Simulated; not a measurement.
**Cu started on a Ti site and Cu started on a Ti site in perovskite CaTiO3, 40 atoms, charge 0**

How does the host give way around this defect, and what happens to the levels at the gap? The levels of theory are PBEsol and HSE06.

All numbers are computed with an electronic-structure code (PAW, plane waves).

## Step 1: The starting cell

40 atoms (8 Ca, 2 Cu, 6 Ti, 24 O); a = 7.683 Å, b = 7.683 Å, c = 7.683 Å, α = 90.00°, β = 90.00°, γ = 90.00°. All atoms were shaken off their sites by about 0.02 Å along each axis. Defect site 1: (0.250, 0.250, 0.250). Defect site 2: (0.250, 0.250, 0.750).

Plan of the steps: (2) PBEsol relaxation at the single k point (¼, ¼, ¼), on 8 threads of Arm Neoverse-V1; (3) HSE06 single point at the single k point (¼, ¼, ¼), on 8 threads of Arm Neoverse-V1.

## Step 2: Relaxation of the positions (PBEsol)

The input, in.yaml:

```yaml
crystal:
  lattice:
    - [7.682614, 0.000000, 0.000000]
    - [0.000000, 7.682614, 0.000000]
    - [0.000000, 0.000000, 7.682614]
  atoms:
    - { symbol: Ca, position: [0.998390, 0.995663, 0.002840] }
    - { symbol: Ca, position: [0.005873, 0.997415, 0.503395] }
    - { symbol: Ca, position: [0.994062, 0.497784, 0.998309] }
    - { symbol: Ca, position: [0.998533, 0.502070, 0.498009] }
    - { symbol: Ca, position: [0.499648, 0.999046, 0.996299] }
    - { symbol: Ca, position: [0.501160, 0.002642, 0.494627] }
    - { symbol: Ca, position: [0.499102, 0.499563, 0.001839] }
    - { symbol: Ca, position: [0.502940, 0.499499, 0.500357] }
    - { symbol: Cu, position: [0.249522, 0.249088, 0.251032] }
    - { symbol: Cu, position: [0.250621, 0.250237, 0.749480] }
    - { symbol: Ti, position: [0.248528, 0.749899, 0.247543] }
    - { symbol: Ti, position: [0.251667, 0.750399, 0.749942] }
    - { symbol: Ti, position: [0.751013, 0.249701, 0.254766] }
    - { symbol: Ti, position: [0.747679, 0.250115, 0.747360] }
    - { symbol: Ti, position: [0.753982, 0.748159, 0.253236] }
    - { symbol: Ti, position: [0.752796, 0.754568, 0.748130] }
    - { symbol: O, position: [0.249715, 0.252177, 0.999376] }
    - { symbol: O, position: [0.246207, 0.253293, 0.500926] }
    - { symbol: O, position: [0.254291, 0.749793, 0.002843] }
    - { symbol: O, position: [0.252129, 0.751238, 0.499004] }
    - { symbol: O, position: [0.752324, 0.251004, 0.002340] }
    - { symbol: O, position: [0.749741, 0.252323, 0.499162] }
    - { symbol: O, position: [0.752135, 0.748427, 0.003576] }
    - { symbol: O, position: [0.746652, 0.751572, 0.496329] }
    - { symbol: O, position: [0.000007, 0.247565, 0.253988] }
    - { symbol: O, position: [0.998295, 0.243300, 0.748476] }
    - { symbol: O, position: [0.001194, 0.744515, 0.253798] }
    - { symbol: O, position: [0.997661, 0.748996, 0.746417] }
    - { symbol: O, position: [0.502234, 0.250653, 0.250515] }
    - { symbol: O, position: [0.500962, 0.250454, 0.747930] }
    - { symbol: O, position: [0.499396, 0.749997, 0.244170] }
    - { symbol: O, position: [0.502371, 0.750098, 0.753943] }
    - { symbol: O, position: [0.250110, 0.005926, 0.248024] }
    - { symbol: O, position: [0.245023, 0.999737, 0.752503] }
    - { symbol: O, position: [0.250215, 0.498070, 0.253958] }
    - { symbol: O, position: [0.250098, 0.499469, 0.747722] }
    - { symbol: O, position: [0.747326, 0.996180, 0.243788] }
    - { symbol: O, position: [0.750576, 0.001917, 0.756802] }
    - { symbol: O, position: [0.754804, 0.499937, 0.248223] }
    - { symbol: O, position: [0.755955, 0.498792, 0.755953] }
  symmetry: { detect: false }
kpoints:
  mp_grid: { grid: [1, 1, 1], shift: [0.25, 0.25, 0.25] }
hamiltonian:
  xc: pbesol
scf:
  occupations: { method: fermi_dirac, width: 0.01 }
relax:
  f_tol: 0.03
  max_steps: 80
  escape_saddle: false
  adjacent_minimum: "off"
output:
  forces: true
  eigenvalues: true
  populations: true
```

On the command line:

```console
$ dft run in.yaml --threads 8 --pin off --max-ram 13300MiB --runs-dir r --events-out ev --progress --plain
```

Output:

```text
Pseudopotentials: kind: paw
Functional definition: PBEsol
  exchange = pbesol_x
  correlation = pbesol_c
Crystal: 40 atoms, lattice volume = 453.448 Å³
Basis set: ecut = 420 eV, 8829 PW (Γ), exchange–correlation on 108×108×108 points (8 copies of the dense FFT grid, shifted against one another)
Bands: 207, of which v1, the nominal top of the filled ones, is band 167 counted from 1 (166 counted from 0)
Symmetry: 1 space group operations
k-points: 1
Non-local potential: Ca, projectors of the file, l = 0: 3, l = 1: 2, l = 2: 2
Non-local potential: Cu, projectors of the file, l = 0: 3, l = 1: 2, l = 2: 3, l = 3: 1
Non-local potential: Ti, projectors of the file, l = 0: 3, l = 1: 2, l = 2: 3, l = 3: 1
Non-local potential: O, projectors of the file, l = 0: 2, l = 1: 2, l = 2: 1
PAW form: soft (Blöchl's): semilocal exchange-correlation on the pseudo side does not see the compensation charge
PAW frozen core: Ca, regenerated for the run's functional, and the local potential with it (the file was generated under x = pbe(κ = 0.804, μ = 0.2195149727645171), c = pbe(β = 0.06672455060314922))
PAW frozen core: Cu, regenerated for the run's functional, and the local potential with it (the file was generated under x = pbe(κ = 0.804, μ = 0.2195149727645171), c = pbe(β = 0.06672455060314922))
PAW frozen core: Ti, regenerated for the run's functional, and the local potential with it (the file was generated under x = pbe(κ = 0.804, μ = 0.2195149727645171), c = pbe(β = 0.06672455060314922))
PAW frozen core: O, regenerated for the run's functional, and the local potential with it (the file was generated under x = pbe(κ = 0.804, μ = 0.2195149727645171), c = pbe(β = 0.06672455060314922))
PAW one-centre angular grid: Ca, 110 points (default); XC on 64 Gauss nodes
PAW one-centre angular grid: Cu, 590 points (default); XC on 64 Gauss nodes
PAW one-centre angular grid: Ti, 590 points (default); XC on 64 Gauss nodes
PAW one-centre angular grid: O, 110 points (default); XC on 64 Gauss nodes
Initial density: superposition of atomic densities (neutral atoms: chi_scale 0, normalization atom), corrected by the library's trained network
Initial wavefunctions: pseudopotential atomic-orbital guess
Functional: x = pbesol(κ = 0.804, μ = 0.12345679012345678), c = pbesol(β = 0.046)
SCF iter   1: F=—  HF=-55878.654239 eV  |F-HF|=—  |Δ(HF+E_count)|=         —  Δρ=3.28e-2  dr2=4.18e0  ethr=1.77e-3  ⟨swp⟩=6.0  Hψ=785  notcnv=0  defer=14
preconditioner: auto → Resta (q_TF=auto, 2.593 Å⁻¹)  ε∞=5.6  [insulator: Δε(μ)=0.673 eV  Ē_g=12.944 eV  σ=0.010 eV  W_gap=1.00  n_scr=146 (ndim 8)  ℏωp=27.8 eV  f_vac=0.002  D(μ)=0.00/eV (n_scr^D=0)  ε∞_Penn≈5.6]
SCF iter   2: F=—  HF=-55877.911081 eV  |F-HF|=—  |Δ(HF+E_count)|=   7.43e-1  Δρ=8.32e-3  dr2=3.61e-1  ethr=1.25e-3  ⟨swp⟩=2.0  Hψ=325  notcnv=0  defer=31
SCF iter   3: F=—  HF=-55877.817889 eV  |F-HF|=—  |Δ(HF+E_count)|=   9.32e-2  Δρ=4.00e-3  dr2=1.06e-1  ethr=1.08e-4  ⟨swp⟩=3.0  Hψ=265  notcnv=0  defer=31
SCF iter   4: F=—  HF=-55877.797897 eV  |F-HF|=—  |Δ(HF+E_count)|=   2.00e-2  Δρ=1.67e-3  dr2=1.45e-2  ethr=3.16e-5  ⟨swp⟩=2.0  Hψ=264  notcnv=0  defer=31
SCF iter   5: F=—  HF=-55877.797041 eV  |F-HF|=—  |Δ(HF+E_count)|=   8.56e-4  Δρ=1.71e-3  dr2=1.10e-2  ethr=4.33e-6  ⟨swp⟩=2.0  Hψ=329  notcnv=0  defer=31
SCF iter   6: F=—  HF=-55877.795704 eV  |F-HF|=—  |Δ(HF+E_count)|=   1.34e-3  Δρ=3.68e-4  dr2=7.04e-4  ethr=3.29e-6  ⟨swp⟩=2.0  Hψ=190  notcnv=0  defer=31
SCF iter   7: F=—  HF=-55877.795611 eV  |F-HF|=—  |Δ(HF+E_count)|=   9.28e-5  Δρ=1.89e-4  dr2=1.35e-4  ethr=2.11e-7  ⟨swp⟩=2.0  Hψ=260  notcnv=0  defer=31
SCF iter   8: F=-55877.795582 eV  HF=-55877.795594 eV  |F-HF|=1.25e-5  |Δ(HF+E_count)|=   1.65e-5  Δρ=5.64e-5  dr2=1.59e-5  ethr=6.74e-9  ⟨swp⟩=15.0  Hψ=1415  notcnv=0
SCF 1 converged in 8 iterations: F = -55877.795582 eV  dr2 = 1.59e-5
relax step   1: F+E_penalty+E_count = -55877.79558201 eV  Δ(F+E_penalty+E_count) = +0.000e0 eV  max|allowed force component| = 1.180e0 eV/Å  Δτ_max = 0.0000 Å  (8 SCF iters, dr2 threshold 2.25e-5 eV, accepted)
Initial density: handed on by an earlier stage of this run
Initial wavefunctions: those handed on with the density
SCF iter   1: F=—  HF=-55881.114717 eV  |F-HF|=—  |Δ(HF+E_count)|=         —  Δρ=7.76e-2  dr2=5.19e1  ethr=3.10e-3  ⟨swp⟩=5.0  Hψ=503  notcnv=0  defer=18
preconditioner: auto → Resta (q_TF=auto, 2.593 Å⁻¹)  ε∞=5.4  [insulator: Δε(μ)=0.391 eV  Ē_g=13.260 eV  σ=0.010 eV  W_gap=1.00  n_scr=146 (ndim 8)  ℏωp=27.8 eV  f_vac=0.003  D(μ)=0.00/eV (n_scr^D=0)  ε∞_Penn≈5.4]
SCF iter   2: F=—  HF=-55882.289910 eV  |F-HF|=—  |Δ(HF+E_count)|=    1.18e0  Δρ=8.67e-2  dr2=2.68e1  ethr=3.10e-3  ⟨swp⟩=3.0  Hψ=417  notcnv=0  defer=31
SCF iter   3: F=—  HF=-55878.960319 eV  |F-HF|=—  |Δ(HF+E_count)|=    3.33e0  Δρ=3.50e-2  dr2=5.04e0  ethr=3.10e-3  ⟨swp⟩=2.0  Hψ=413  notcnv=0  defer=31
SCF iter   4: F=—  HF=-55878.281187 eV  |F-HF|=—  |Δ(HF+E_count)|=   6.79e-1  Δρ=1.22e-2  dr2=7.10e-1  ethr=1.51e-3  ⟨swp⟩=2.0  Hψ=242  notcnv=0  defer=31
SCF iter   5: F=—  HF=-55878.211251 eV  |F-HF|=—  |Δ(HF+E_count)|=   6.99e-2  Δρ=3.44e-2  dr2=7.52e0  ethr=2.13e-4  ⟨swp⟩=2.0  Hψ=265  notcnv=0  defer=31  recentre
SCF iter   6: F=—  HF=-55878.158480 eV  |F-HF|=—  |Δ(HF+E_count)|=   5.28e-2  Δρ=5.96e-3  dr2=1.82e-1  ethr=2.13e-4  ⟨swp⟩=1.0  Hψ=239  notcnv=0  defer=31
SCF iter   7: F=—  HF=-55878.141545 eV  |F-HF|=—  |Δ(HF+E_count)|=   1.69e-2  Δρ=3.11e-3  dr2=5.47e-2  ethr=5.44e-5  ⟨swp⟩=2.0  Hψ=178  notcnv=0  defer=31
SCF iter   8: F=—  HF=-55878.143474 eV  |F-HF|=—  |Δ(HF+E_count)|=   1.93e-3  Δρ=3.87e-3  dr2=9.46e-2  ethr=1.64e-5  ⟨swp⟩=2.0  Hψ=178  notcnv=0  defer=31
SCF iter   9: F=—  HF=-55878.139567 eV  |F-HF|=—  |Δ(HF+E_count)|=   3.91e-3  Δρ=2.54e-3  dr2=4.19e-2  ethr=1.64e-5  ⟨swp⟩=2.0  Hψ=177  notcnv=0  defer=31
SCF iter  10: F=—  HF=-55878.139021 eV  |F-HF|=—  |Δ(HF+E_count)|=   5.47e-4  Δρ=2.38e-3  dr2=3.66e-2  ethr=1.26e-5  ⟨swp⟩=1.0  Hψ=176  notcnv=0  defer=31
[... from here the SCF cycle lines were not kept, up to the last twenty ...]
relax step   2: F+E_penalty+E_count = -55878.13722191 eV  Δ(F+E_penalty+E_count) = -3.416e-1 eV  max|allowed force component| = 7.381e-1 eV/Å  Δτ_max = 0.1950 Å  (15 SCF iters, dr2 threshold 8.70e-5 eV, accepted)
preconditioner: auto → Resta (q_TF=auto, 2.593 Å⁻¹)  ε∞=5.5  [insulator: Δε(μ)=0.411 eV  Ē_g=13.052 eV  σ=0.010 eV  W_gap=1.00  n_scr=146 (ndim 8)  ℏωp=27.8 eV  f_vac=0.001  D(μ)=0.00/eV (n_scr^D=0)  ε∞_Penn≈5.5]
relax step   3: F+E_penalty+E_count = -55878.59198708 eV  Δ(F+E_penalty+E_count) = -4.548e-1 eV  max|allowed force component| = 5.288e-1 eV/Å  Δτ_max = 0.2000 Å  (7 SCF iters, dr2 threshold 3.41e-5 eV, accepted)
[... from here on, the SCF cycles and remarks between the steps are left out ...]
relax step   4: F+E_penalty+E_count = -55878.89494304 eV  Δ(F+E_penalty+E_count) = -3.030e-1 eV  max|allowed force component| = 1.052e0 eV/Å  Δτ_max = 0.1938 Å  (6 SCF iters, dr2 threshold 1.00e-4 eV, accepted)
relax step   5: F+E_penalty+E_count = -55879.66797180 eV  Δ(F+E_penalty+E_count) = -7.730e-1 eV  max|allowed force component| = 3.124e-1 eV/Å  Δτ_max = 0.2000 Å  (6 SCF iters, dr2 threshold 1.00e-4 eV, accepted)
relax step   6: F+E_penalty+E_count = -55880.02293624 eV  Δ(F+E_penalty+E_count) = -3.550e-1 eV  max|allowed force component| = 1.723e-1 eV/Å  Δτ_max = 0.2000 Å  (8 SCF iters, dr2 threshold 8.62e-6 eV, accepted)
relax step   7: F+E_penalty+E_count = -55880.16953847 eV  Δ(F+E_penalty+E_count) = -1.466e-1 eV  max|allowed force component| = 1.319e-1 eV/Å  Δτ_max = 0.2000 Å  (11 SCF iters, dr2 threshold 2.62e-6 eV, accepted)
relax step   8: F+E_penalty+E_count = -55880.33536803 eV  Δ(F+E_penalty+E_count) = -1.658e-1 eV  max|allowed force component| = 2.443e-1 eV/Å  Δτ_max = 0.2000 Å  (10 SCF iters, dr2 threshold 5.29e-6 eV, accepted)
relax step   9: F+E_penalty+E_count = -55880.38946785 eV  Δ(F+E_penalty+E_count) = -5.410e-2 eV  max|allowed force component| = 2.467e-1 eV/Å  Δτ_max = 0.1947 Å  (8 SCF iters, dr2 threshold 3.50e-5 eV, accepted)
relax step  10: F+E_penalty+E_count = -55880.44478046 eV  Δ(F+E_penalty+E_count) = -5.531e-2 eV  max|allowed force component| = 1.407e-1 eV/Å  Δτ_max = 0.0946 Å  (9 SCF iters, dr2 threshold 6.09e-5 eV, accepted)
relax step  11: F+E_penalty+E_count = -55880.45203532 eV  Δ(F+E_penalty+E_count) = -7.255e-3 eV  max|allowed force component| = 2.102e-1 eV/Å  Δτ_max = 0.0851 Å  (8 SCF iters, dr2 threshold 6.45e-6 eV, accepted)
relax step  12: F+E_penalty+E_count = -55880.46418418 eV  Δ(F+E_penalty+E_count) = -1.215e-2 eV  max|allowed force component| = 5.218e-2 eV/Å  Δτ_max = 0.0511 Å  (7 SCF iters, dr2 threshold 1.44e-5 eV, accepted)
relax step  13: F+E_penalty+E_count = -55880.46676408 eV  Δ(F+E_penalty+E_count) = -2.580e-3 eV  max|allowed force component| = 7.183e-2 eV/Å  Δτ_max = 0.0234 Å  (8 SCF iters, accepted)
relax step  14: F+E_penalty+E_count = -55880.46787126 eV  Δ(F+E_penalty+E_count) = -1.107e-3 eV  max|allowed force component| = 3.581e-2 eV/Å  Δτ_max = 0.0058 Å  (8 SCF iters, accepted)
SCF iter   1: F=—  HF=-55880.469177 eV  |F-HF|=—  |Δ(HF+E_count)|=         —  Δρ=1.38e-3  dr2=7.16e-3  ethr=4.07e-5  ⟨swp⟩=2.0  Hψ=326  notcnv=0  defer=31
preconditioner: auto → Resta (q_TF=auto, 2.593 Å⁻¹)  ε∞=5.7  [insulator: Δε(μ)=0.076 eV  Ē_g=12.818 eV  σ=0.010 eV  W_gap=0.96  n_scr=146 (ndim 8)  ℏωp=27.8 eV  f_vac=0.000  D(μ)=8.60/eV (n_scr^D=56)  ε∞_Penn≈5.7]
SCF iter   2: F=—  HF=-55880.468264 eV  |F-HF|=—  |Δ(HF+E_count)|=   9.14e-4  Δρ=6.78e-4  dr2=1.46e-3  ethr=2.14e-6  ⟨swp⟩=2.0  Hψ=240  notcnv=0  defer=31
SCF iter   3: F=—  HF=-55880.468058 eV  |F-HF|=—  |Δ(HF+E_count)|=   2.06e-4  Δρ=7.17e-4  dr2=1.81e-3  ethr=4.38e-7  ⟨swp⟩=3.0  Hψ=344  notcnv=0  defer=31
SCF iter   4: F=—  HF=-55880.467858 eV  |F-HF|=—  |Δ(HF+E_count)|=   2.00e-4  Δρ=1.18e-4  dr2=4.20e-5  ethr=4.38e-7  ⟨swp⟩=1.0  Hψ=176  notcnv=0  defer=31
SCF iter   5: F=—  HF=-55880.468687 eV  |F-HF|=—  |Δ(HF+E_count)|=   8.29e-4  Δρ=5.36e-5  dr2=1.19e-5  ethr=1.26e-8  ⟨swp⟩=3.0  Hψ=355  notcnv=0  defer=31
SCF iter   6: F=—  HF=-55880.468686 eV  |F-HF|=—  |Δ(HF+E_count)|=   6.89e-7  Δρ=1.87e-5  dr2=1.61e-6  ethr=3.55e-9  ⟨swp⟩=1.0  Hψ=176  notcnv=0  defer=31
SCF iter   7: F=—  HF=-55880.468687 eV  |F-HF|=—  |Δ(HF+E_count)|=   2.65e-8  Δρ=1.00e-5  dr2=3.37e-7  ethr=4.83e-10  ⟨swp⟩=1.0  Hψ=176  notcnv=0  defer=31
SCF iter   8: F=-55880.468686 eV  HF=-55880.468686 eV  |F-HF|=8.52e-9  |Δ(HF+E_count)|=   1.42e-8  Δρ=2.66e-6  dr2=3.22e-8  ethr=2.99e-11  ⟨swp⟩=11.0  Hψ=815  notcnv=0
SCF 15 converged in 8 iterations: F = -55880.468686 eV  dr2 = 3.22e-8
relax step  15: F+E_penalty+E_count = -55880.46868649 eV  Δ(F+E_penalty+E_count) = -8.152e-4 eV  max|allowed force component| = 2.901e-2 eV/Å  Δτ_max = 0.0105 Å  (8 SCF iters, accepted)
SCF converged after 8 iterations
Free energy (F): -55880.468686 eV
Harris-Foulkes:  -55880.468686 eV  (|F-HF|=8.52e-9)
Internal energy: -55880.464566 eV  (E = F + TS)
E sigma→0 (E₀):  -55880.466626 eV
Entropy (-TS):   -0.004120 eV (-0.103 meV/atom)
Fermi energy:    8.953850 eV
--- Per-component energies (eV) ---
  E_band       = -2895.855661
  E_kinetic    = 8634.069722
  E_local      = -28712.885174  (includes V_loc(G=0)·N_el)
  E_nonlocal   = 2448.832501
  E_hartree    = 11263.635653
  E_xc         = -3608.235120
  E_vxc        = -4586.366050  (∫ρ·V_xc dr)
  E_paw        = -19685.417496  (= ΣΔE_a)
  E_vpaw       = -3206.839834  (= ΣTr[D̂ρ^β])
  E_aug_tail   = 0.059636  (compensation charges beyond the density's cutoff)
  E_ewald      = -26223.570263
  E_core_change = 3.045975  (= ΣΔE_core)
  E_smearing   = -0.004120  (= −TS)
  E_closure    = 0.000000  (closes the sum)
  Σ components = -55880.468686   (vs F -55880.468686, Δ=0.00e0)
--- Forces (eV/Å), atoms counted from 1 ---
  atom   1  Ca     0.00315944     0.00077689     0.00326213
  atom   2  Ca     0.00062106     0.00158894     0.00181356
  atom   3  Ca     0.00268531     0.00273023    -0.00045563
  atom   4  Ca    -0.00202701    -0.00129703     0.00303581
  atom   5  Ca    -0.00168683     0.00133160     0.00072376
  atom   6  Ca    -0.00201654     0.00300746     0.00203469
  atom   7  Ca    -0.00661907    -0.00330779    -0.00344865
  atom   8  Ca    -0.00449786    -0.00731607    -0.00107134
  atom   9  Cu     0.00428077     0.00763583    -0.00360216
  atom  10  Cu     0.02900877    -0.00546886     0.00267039
  atom  11  Ti     0.00838408     0.00159900    -0.00540943
  atom  12  Ti     0.01310333    -0.00039208     0.00828013
  atom  13  Ti     0.00693681    -0.00302082    -0.00584870
  atom  14  Ti    -0.00352245     0.00211208    -0.00322616
  atom  15  Ti     0.00433963     0.00184401    -0.01025032
  atom  16  Ti    -0.00321406    -0.00340082    -0.01867776
  atom  17  O      0.00242041     0.00238605    -0.00072500
  atom  18  O     -0.00181500     0.00064870     0.00154429
  atom  19  O     -0.00672429     0.00058871    -0.00476594
  atom  20  O     -0.00704816     0.00113698     0.00398234
  atom  21  O     -0.00125526    -0.00026614    -0.00192228
  atom  22  O     -0.00274005     0.00153440     0.00063450
  atom  23  O      0.00137692     0.00310714     0.00770419
  atom  24  O      0.00274616    -0.00215757     0.00351227
  atom  25  O     -0.00223757    -0.00007517     0.00208844
  atom  26  O     -0.01059520     0.00047455    -0.00053985
  atom  27  O     -0.00247880     0.00137732     0.00340134
  atom  28  O     -0.00416765    -0.00105125     0.00461399
  atom  29  O     -0.00199131     0.00062711    -0.00159249
  atom  30  O     -0.00482353     0.00094158     0.00631199
  atom  31  O      0.00015075    -0.00398855     0.00519787
  atom  32  O      0.00480790    -0.00347161    -0.00017073
  atom  33  O     -0.00270159    -0.01143229     0.00425674
  atom  34  O     -0.00926407     0.00952820    -0.00780413
  atom  35  O     -0.00140489    -0.00571310     0.00272910
  atom  36  O     -0.00694093     0.00628796    -0.00144243
  atom  37  O      0.00127788    -0.00210849     0.00155535
  atom  38  O      0.00312899    -0.00824329    -0.00037184
  atom  39  O      0.00175288     0.00589652    -0.00048156
  atom  40  O     -0.00032037     0.00559445     0.00251213
  max |Σ_I F_I| component: 8.86e-5 eV/Å
--- Band table (eV) ---
  k-point 0: bands = [... 155 lower levels ..., "8.0000", "8.0123", "8.0656", "8.0778", "8.1384", "8.2293", "8.3200", "8.3473", "8.3678", "8.4286", "8.4565", "8.9156", "8.9921", "9.0787", "9.9561", "11.5054", "11.5968", "11.6765", "11.7209", "11.7670", "11.8518", "12.1981", "12.2510", "12.2984", ... 28 higher levels ...]
--- Relaxed structure (15 steps of the walk, 15 accepted, 0 SCFs on fresh bases) ---
  F+E_penalty+E_count = -55880.46868649 eV   max|allowed force component| = 2.901e-2 eV/Å
  atoms:
    - { symbol: Ca, position: [1.0049367323198313, 0.9831086445983562, -0.013809062790493211] }
    - { symbol: Ca, position: [0.005070175199604864, 0.9902199967387364, 0.4808465553369784] }
[... 2 atoms left out ...]
    - { symbol: Ca, position: [0.49378880428082544, 1.031362989145248, 1.0159463804855575] }
[... 1 atom left out ...]
    - { symbol: Ca, position: [0.5016564439890248, 0.5111196609111787, 0.02499412312938344] }
[... 1 atom left out ...]
    - { symbol: Cu, position: [0.25115874899589163, 0.25024755475296934, 0.250574679970233] }
    - { symbol: Cu, position: [0.2501146789908868, 0.2505865858460487, 0.7504677098439734] }
[... 6 atoms left out ...]
    - { symbol: O, position: [0.2899705251762227, 0.29151626306927275, 1.0006500631127087] }
[... 15 atoms left out ...]
    - { symbol: O, position: [0.20936170309661442, 0.0005122933816673331, 0.21810893906630957] }
    - { symbol: O, position: [0.2900750015829966, 1.001132587469414, 0.7884352580196545] }
    - { symbol: O, position: [0.29063357919474325, 0.4991814808465553, 0.2844487071704623] }
    - { symbol: O, position: [0.20791809615260684, 0.4978236443439075, 0.7145996487753922] }
[... 4 atoms left out; the next input holds them all, rounded ...]
--- Löwdin populations: 40 sites ---
  site symbol       q [e]
     0     Ca      8.3024
     1     Ca      8.3035
     2     Ca      8.3044
     3     Ca      8.3037
     4     Ca      8.3040
     5     Ca      8.3049
     6     Ca      8.3039
     7     Ca      8.3022
     8     Cu     17.6213
     9     Cu     17.6151
    10     Ti     10.8058
    11     Ti     10.8024
    12     Ti     10.8043
    13     Ti     10.8032
    14     Ti     10.7833
    15     Ti     10.7837
    16      O      7.0028
    17      O      7.0017
    18      O      6.8374
    19      O      6.8403
    20      O      6.8316
    21      O      6.8288
    22      O      6.8248
    23      O      6.8310
    24      O      6.8650
    25      O      6.8706
    26      O      6.8359
    27      O      6.8390
    28      O      6.8613
    29      O      6.8644
    30      O      6.8381
    31      O      6.8365
    32      O      6.8605
    33      O      6.8737
    34      O      6.8678
    35      O      6.8737
    36      O      6.8360
    37      O      6.8311
    38      O      6.8347
    39      O      6.8270
  spilling = 0.008797 (of n_electrons = 334.000000)
```

Run time: 66 s. Hardware: 8 threads of Arm Neoverse-V1, shared host; peak memory 0.94 GiB.

Step by step:

| accepted step | energy change (eV) | largest force component (eV/Å) | SCF cycles |
| --- | --- | --- | --- |
| 1 | 0.000 | 1.180 | 8 |
| 2 | -0.342 | 0.738 | 15 |
| 3 | -0.796 | 0.529 | 7 |
| 4 | -1.099 | 1.052 | 6 |
| 5 | -1.872 | 0.312 | 6 |
| 6 | -2.227 | 0.172 | 8 |
| 7 | -2.374 | 0.132 | 11 |
| 8 | -2.540 | 0.244 | 10 |
| 9 | -2.594 | 0.247 | 8 |
| 10 | -2.649 | 0.141 | 9 |
| 11 | -2.656 | 0.210 | 8 |
| 12 | -2.669 | 0.052 | 7 |
| 13 | -2.671 | 0.072 | 8 |
| 14 | -2.672 | 0.036 | 8 |
| 15 | -2.673 | 0.029 | 8 |

Largest shifts, less the median shift:

| atom | shift (Å) | dx | dy | dz |
| --- | --- | --- | --- | --- |
| O40 | 0.462 | 0.220 | -0.024 | -0.406 |
| O23 | 0.458 | 0.298 | -0.342 | -0.063 |
| O39 | 0.445 | -0.329 | -0.033 | 0.298 |
| O24 | 0.442 | -0.341 | 0.281 | -0.005 |
| O34 | 0.441 | 0.344 | 0.005 | 0.275 |
| O19 | 0.438 | -0.372 | -0.231 | -0.026 |
| O22 | 0.434 | 0.240 | -0.361 | -0.007 |
| O18 | 0.429 | -0.263 | -0.338 | -0.006 |

Neighbours of the placed atom Cu9, before and after:

| atom | before (Å) | after (Å) | own shift (Å) |
| --- | --- | --- | --- |
| O29 | 1.942 | 1.939 | 0.411 |
| O25 | 1.917 | 1.946 | 0.421 |
| O35 | 1.913 | 1.954 | 0.389 |
| O33 | 1.868 | 1.961 | 0.391 |
| O18 | 1.920 | 1.966 | 0.423 |
| O17 | 1.934 | 1.969 | 0.433 |
| Ca4 | 3.331 | 3.076 | 0.281 |
| Ca5 | 3.349 | 3.091 | 0.294 |

Spacing of the frontier levels at the single k point (¼, ¼, ¼): 0.08 eV (8.916 to 8.992 eV).

[end of part 1 of 2]
